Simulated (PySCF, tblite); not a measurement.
# C3H10GeO2: geometry, infrared bands and NMR shifts

Aim: predict the infrared bands and NMR shifts of C3H10GeO2 (`CCOC[O][GeH3]`).

Computed with tblite 0.8.0 and PySCF 2.14.0, with density-fitted response routines of our own, on a single molecule in the gas phase. Atoms count from 0, in the outputs and in this text.

**1. The starting structure**

16 atoms, charge 0, multiplicity 1; geometry from: force field or distance geometry start.

Bonds of the start (Å): C0–C1 1.51, C1–O2 1.39, O2–C3 1.38, C3–O4 1.40, O4–Ge5 1.79, C0–H6 1.11, C0–H7 1.12, C0–H8 1.11, C1–H9 1.12, C1–H10 1.11, C3–H11 1.14, C3–H12 1.10, Ge5–H13 1.55, Ge5–H14 1.57, Ge5–H15 1.56.

**2. Optimising the geometry with GFN2-xTB**

Job settings and geometry (Å):

```
{"job": {"kind": "relax", "xc": "GFN2-xTB", "basis": "xTB"}, "charge": 0, "multiplicity": 1}
C     -2.346100    -0.302700    -0.097700
C     -1.295000     0.609500    -0.677900
O     -0.172200     0.552100     0.142400
C      0.384700    -0.701600     0.263500
O      1.497900    -0.666700     1.111400
Ge     2.768700     0.420900     0.485600
H     -2.477700    -0.155800     0.997900
H     -3.323400    -0.166500    -0.628200
H     -2.086700    -1.369100    -0.255700
H     -1.666600     1.667500    -0.617200
H     -1.076500     0.357000    -1.737200
H     -0.340600    -1.402000     0.784700
H      0.588400    -1.174500    -0.711000
H      3.237900     0.010100    -0.933800
H      2.311900     1.917000     0.400500
H      3.987800     0.413700     1.461300
```

Started as:

```console
> OMP_NUM_THREADS=1 python probes_run.py task.json out
```

The driver reads the jobs from task.json and runs them one after another.

The log of the run:

```text
step      E/eV     max force
  0    -587.11741    2.208
  1    -587.30578    0.889
  2    -587.37329    0.566
  3    -587.41603    0.513
  4    -587.44010    0.364
  5    -587.45646    0.396
  6    -587.47071    0.391
  7    -587.48634    0.323
  8    -587.49882    0.310
  9    -587.50517    0.182
 10    -587.50836    0.174
 11    -587.51139    0.162
 12    -587.51499    0.192
 13    -587.51884    0.194
 14    -587.52232    0.145
 15    -587.52534    0.109
 16    -587.52831    0.175
 17    -587.53164    0.206
 18    -587.53507    0.170
 19    -587.53796    0.126
 20    -587.54046    0.148
 21    -587.54320    0.144
 22    -587.54626    0.159
 23    -587.54906    0.126
 24    -587.55113    0.133
 25    -587.55288    0.132
 26    -587.55510    0.121
 27    -587.55804    0.141
 28    -587.56096    0.117
 29    -587.56303    0.117
 30    -587.56447    0.127
 31    -587.56605    0.113
 32    -587.56820    0.132
 33    -587.57069    0.117
 34    -587.57303    0.123
 35    -587.57515    0.131
 36    -587.57738    0.124
 37    -587.57994    0.113
 38    -587.58281    0.128
 39    -587.58575    0.123
 40    -587.58880    0.177
 41    -587.59194    0.139
 42    -587.59424    0.194
 43    -587.59704    0.183
 44    -587.59953    0.121
 45    -587.60342    0.143
 46    -587.60623    0.170
 47    -587.61152    0.225
 48    -587.61768    0.256
 49    -587.62558    0.184
 50    -587.63212    0.179
 51    -587.63584    0.198
 52    -587.63847    0.227
 53    -587.64166    0.137
 54    -587.64560    0.110
 55    -587.64766    0.131
 56    -587.65011    0.150
 57    -587.65209    0.135
 58    -587.65425    0.095
 59    -587.65630    0.082
 60    -587.65820    0.115
 61    -587.65994    0.132
 62    -587.66162    0.139
 63    -587.66332    0.122
 64    -587.66476    0.079
 65    -587.66592    0.083
 66    -587.66681    0.086
 67    -587.66805    0.074
 68    -587.66918    0.092
 69    -587.67004    0.071
 70    -587.67057    0.055
 71    -587.67096    0.044
 72    -587.67128    0.042
 73    -587.67161    0.041
 74    -587.67201    0.043
 75    -587.67244    0.044
 76    -587.67286    0.047
 77    -587.67321    0.041
 78    -587.67351    0.035
 79    -587.67378    0.039
 80    -587.67397    0.028
 81    -587.67408    0.022
 82    -587.67413    0.020
 83    -587.67417    0.015
 84    -587.67421    0.014
 85    -587.67424    0.012
 86    -587.67427    0.014
 87    -587.67431    0.016
 88    -587.67438    0.023
 89    -587.67449    0.030
 90    -587.67462    0.030
 91    -587.67475    0.027
 92    -587.67485    0.028
 93    -587.67494    0.027
 94    -587.67504    0.022
 95    -587.67515    0.020
 96    -587.67524    0.019
 97    -587.67533    0.018
 98    -587.67540    0.019
 99    -587.67547    0.020
100    -587.67555    0.020
101    -587.67566    0.024
102    -587.67582    0.027
103    -587.67602    0.025
104    -587.67618    0.023
105    -587.67627    0.021
106    -587.67634    0.017
107    -587.67639    0.014
108    -587.67645    0.013
109    -587.67649    0.017
110    -587.67653    0.016
111    -587.67656    0.014
112    -587.67659    0.011
113    -587.67662    0.010
```

Step by step: (not every step is listed)

```csv
step,energy from step 0 (eV),largest force (eV/Å)
0,0.0000,2.2085
1,-0.1884,0.8888
2,-0.2559,0.5663
3,-0.2986,0.5131
4,-0.3227,0.3638
5,-0.3391,0.3956
6,-0.3533,0.3911
7,-0.3689,0.3234
8,-0.3814,0.3103
18,-0.4177,0.1702
28,-0.4436,0.1167
38,-0.4654,0.1275
48,-0.5003,0.2557
58,-0.5368,0.0954
68,-0.5518,0.0921
78,-0.5561,0.0349
88,-0.5570,0.0228
98,-0.5580,0.0190
108,-0.5590,0.0129
109,-0.5591,0.0167
110,-0.5591,0.0161
111,-0.5592,0.0142
112,-0.5592,0.0114
113,-0.5592,0.0099
```

Distances of close pairs at the start and the end, largest changes first:

```csv
bond,before (Å),after (Å),change (Å)
Ge5–H14,1.567,1.495,-0.071
Ge5–H15,1.561,1.493,-0.069
Ge5–H13,1.550,1.498,-0.052
C0–H7,1.120,1.086,-0.034
C3–H11,1.135,1.103,-0.032
C1–H9,1.123,1.092,-0.031
C3–O4,1.400,1.371,-0.028
O2–C3,1.377,1.404,+0.027
```

The end geometry stands in the next job.

**3. Harmonic vibrations with GFN2-xTB**

Job settings and geometry (Å):

```
{"job": {"kind": "ir", "xc": "GFN2-xTB", "basis": "xTB"}, "charge": 0, "multiplicity": 1}
C     -2.370487    -0.039280    -0.064198
C     -1.125667     0.349306    -0.855525
O      0.068980     0.275076    -0.105941
C      0.505984    -1.015226     0.233842
O      1.824734    -0.930752     0.600349
Ge     2.583785     0.675541     0.561001
H     -2.442257     0.561718     0.838522
H     -3.252695     0.133464    -0.674390
H     -2.342592    -1.089452     0.215167
H     -1.191019     1.393999    -1.167865
H     -1.035749    -0.284940    -1.749710
H     -0.084090    -1.420417     1.073084
H      0.391303    -1.691911    -0.632808
H      2.628617     1.217883    -0.834819
H      1.898896     1.609750     1.506583
H      3.934657     0.264185     1.045299
```

The log of the run:

```text
mode    cm-1     km/mol
  1      30.9      0.96
  2      92.2      2.98
  3     103.9      6.35
  4     136.1      8.62
  5     207.9      1.37
  6     231.9      2.01
  7     315.6      4.58
  8     390.8     17.33
  9     498.6     70.84
 10     526.2     50.68
 11     577.5     89.74
 12     655.6     98.43
 13     758.2    227.49
 14     816.0    165.09
 15     818.7    128.75
 16     822.0     34.64
 17     937.6     11.07
 18    1017.6     56.27
 19    1080.0     12.53
 20    1088.7     25.09
 21    1123.1    262.32
 22    1131.6     29.82
 23    1171.7     50.63
 24    1222.4      3.52
 25    1269.7      9.17
 26    1338.8     15.27
 27    1352.0     17.56
 28    1399.7     12.00
 29    1457.1      0.68
 30    1484.5      3.34
 31    1496.1      2.97
 32    1515.4      9.20
 33    1964.7     77.21
 34    2033.0    491.70
 35    2076.9    447.16
 36    2789.9     96.26
 37    2843.9     95.72
 38    2872.6     57.26
 39    2975.3     17.14
 40    3045.8     33.60
 41    3049.9     14.31
 42    3050.5     26.62
```

Which atoms move in the most intense modes:

```csv
cm⁻¹,km/mol,atoms
656,98.4,"H15 28 %, O4 27 %, H14 12 %, H13 12 %"
758,227.5,"H15 40 %, H14 29 %, H13 27 %"
816,165.1,"H15 47 %, H14 41 %, H13 11 %"
819,128.8,"H13 53 %, H14 23 %, H15 15 %"
1123,262.3,"C3 37 %, O4 25 %, O2 15 %"
2033,491.7,"H14 58 %, H13 38 %"
2077,447.2,"H15 83 %, H14 11 %"
2790,96.3,"H12 68 %, H11 23 %"
```

**4. Shielding tensors: PBE0/pcSseg-1**

Settings changed since step 3:

```diff
@@ -1,2 +1,2 @@
-{"job": {"kind": "ir", "xc": "GFN2-xTB", "basis": "xTB"}, "charge": 0, "multiplicity": 1}
+{"job": {"kind": "nmr", "xc": "PBE0", "basis": "pcSseg-1"}, "charge": 0, "multiplicity": 1}
 C     -2.370487    -0.039280    -0.064198
```

Method: GIAO PBE0/pcSseg-1 NMR shielding, non-relativistic, gas phase.

The log of the run:

```text
coarse grid: 58040 points
cycle   1  E = -2346.7924091012  dE =  1.223e-02  |g| = 1.181e+00  |ddm| = 3.453e+00
cycle   2  E = -2346.5847287751  dE =  2.077e-01  |g| = 1.566e+00  |ddm| = 1.680e+00
cycle   3  E = -2346.9455017415  dE = -3.608e-01  |g| = 2.277e-01  |ddm| = 1.195e+00
cycle   4  E = -2346.9537864479  dE = -8.285e-03  |g| = 7.269e-02  |ddm| = 1.753e-01
cycle   5  E = -2346.9544636113  dE = -6.772e-04  |g| = 1.892e-02  |ddm| = 5.334e-02
cycle   6  E = -2346.9545203273  dE = -5.672e-05  |g| = 5.962e-03  |ddm| = 1.562e-02
cycle   7  E = -2346.9545259685  dE = -5.641e-06  |g| = 6.560e-04  |ddm| = 4.300e-03
final grid: 122800 points
cycle   8  E = -2346.9545511012  dE = -4.251e-08  |g| = 7.432e-04  |ddm| = 1.740e-03
cycle   9  E = -2346.9545510449  dE =  5.631e-08  |g| = 9.599e-04  |ddm| = 1.101e-03
cycle  10  E = -2346.9545512049  dE = -1.600e-07  |g| = 9.561e-05  |ddm| = 5.860e-04
cycle  11  E = -2346.9545512066  dE = -1.668e-09  |g| = 2.032e-05  |ddm| = 8.334e-05
cycle  12  E = -2346.9545512066  dE = -6.958e-11  |g| = 2.158e-06  |ddm| = 1.618e-05
converged SCF energy = -2346.9545512066

GIAO shielding tensors (ppm)
atom      isotropic    diamagn.    paramagn.     s11        s22        s33       span
  0 C      169.703     249.240     -79.536    152.926    171.248    184.937     32.011
  1 C      119.523     242.627    -123.104     86.986    103.655    167.927     80.942
  2 O      255.193     403.907    -148.715    170.516    263.830    331.232    160.716
  3 C       90.042     243.574    -153.532     67.947     88.047    114.131     46.184
  4 O      300.747     401.992    -101.245    221.149    288.212    392.879    171.730
  5 Ge    1439.794    2755.742   -1315.948   1317.507   1383.656   1618.219    300.712
  6 H       30.386      30.355       0.031     26.640     28.743     35.775      9.136
  7 H       30.828      28.164       2.664     26.985     27.655     37.844     10.859
  8 H       30.330      30.673      -0.343     25.796     29.920     35.273      9.477
  9 H       27.600      30.461      -2.862     22.229     27.900     32.671     10.442
 10 H       27.992      30.804      -2.812     22.767     28.704     32.507      9.740
 11 H       26.131      31.380      -5.248     20.574     27.516     30.304      9.730
 12 H       26.899      31.029      -4.129     22.374     27.586     30.737      8.363
 13 H       26.899      29.627      -2.728     20.098     23.232     37.366     17.268
 14 H       26.856      29.778      -2.922     19.912     23.240     37.418     17.506
 15 H       27.388      28.499      -1.111     20.611     22.710     38.843     18.233
```

It took 26 s on 1 thread of Arm Neoverse V1, shared host; peak memory 0.95 GiB.

The references, computed at this level on geometries of the same kind, shield at (ppm): ¹H TMS 31.72, ¹³C TMS 186.9, ¹⁷O H2O 336.1, ⁷³Ge GeMe4 1331. Their shielding less the atom's gives the shift. The references are single molecules in the gas phase, so shifts against H2O, NH3, PH3, H3PO4 or CFCl3 are not on the usual liquid scales and can be off by tens of ppm. Atoms listed in one row are averaged.

```csv
atoms,environment,σ (ppm),δ (ppm)
C3,sp3 carbon bearing two oxygens,90.0,96.9
C1,sp3 CH2 bonded to O,119.5,67.4
C0,methyl carbon,169.7,17.2
"H11, H12",hydrogen on an sp3 carbon bearing two oxygens,26.52,5.20
"H13, H14, H15",hydrogen on a germanium bonded to O,27.05,4.67
"H9, H10",hydrogen on an sp3 CH2 bonded to O,27.80,3.92
"H6, H7, H8",hydrogen on a methyl carbon,30.51,1.20
O2,ether oxygen,255.2,80.9
O4,"oxygen bonded to C, Ge",300.7,35.3
Ge5,"germanium bonded to O, 3 H",1440,-109
```

The run also stored atomic charges by several schemes (e):

```csv
atoms,Mulliken,IAO,Hirshfeld,ESP fit
C0,-0.32,-0.44,-0.12,-0.27
C1,0.03,-0.05,0.01,0.14
O2,-0.57,-0.40,-0.12,-0.33
C3,0.38,0.15,0.06,0.39
O4,-0.71,-0.61,-0.25,-0.52
Ge5,0.54,0.73,0.36,0.53
```

Mayer bond orders: C0–C1 1.05, C1–O2 0.90, O2–C3 0.89, C3–O4 0.98, O4–Ge5 0.78.

**5. What came out**

```
                                                              quantity                       value
                             strongest single infrared mode (GFN2-xTB)       2033 cm⁻¹, 492 km/mol
                                          zero-point energy (GFN2-xTB)               76.9 kcal/mol
                                ¹³C shifts against TMS (PBE0/pcSseg-1)        96.9, 67.4, 17.2 ppm
¹H shifts against TMS (PBE0/pcSseg-1, means over atoms taken as alike)  5.20, 4.67, 3.92, 1.20 ppm
                                ¹⁷O shifts against H2O (PBE0/pcSseg-1)              80.9, 35.3 ppm
                             ⁷³Ge shifts against GeMe4 (PBE0/pcSseg-1)                    -109 ppm
```

What this shows: Relaxing lowered the energy by 0.559 eV in 113 steps; the close pair that moved most is Ge5–H14, from 1.567 to 1.495 Å. No mode is imaginary among the 42: a minimum at this level. The strongest single mode, at 2033 cm⁻¹, moves mainly H14 and H13. Unscaled tight-binding wavenumbers are off by several per cent, some by more. Its intensities can rank the bands wrongly. H11, H12 (mean) (hydrogen on an sp3 carbon bearing two oxygens) lies farthest downfield among hydrogen, at 5.20 ppm; its carbon carries O, hence the downfield position. At PBE0/pcSseg-1: The largest span, 301 ppm, is at Ge5, where the paramagnetic term is -1316 ppm. Spin-orbit coupling is left out, which matters for shieldings and couplings at and beside the heavy atoms.
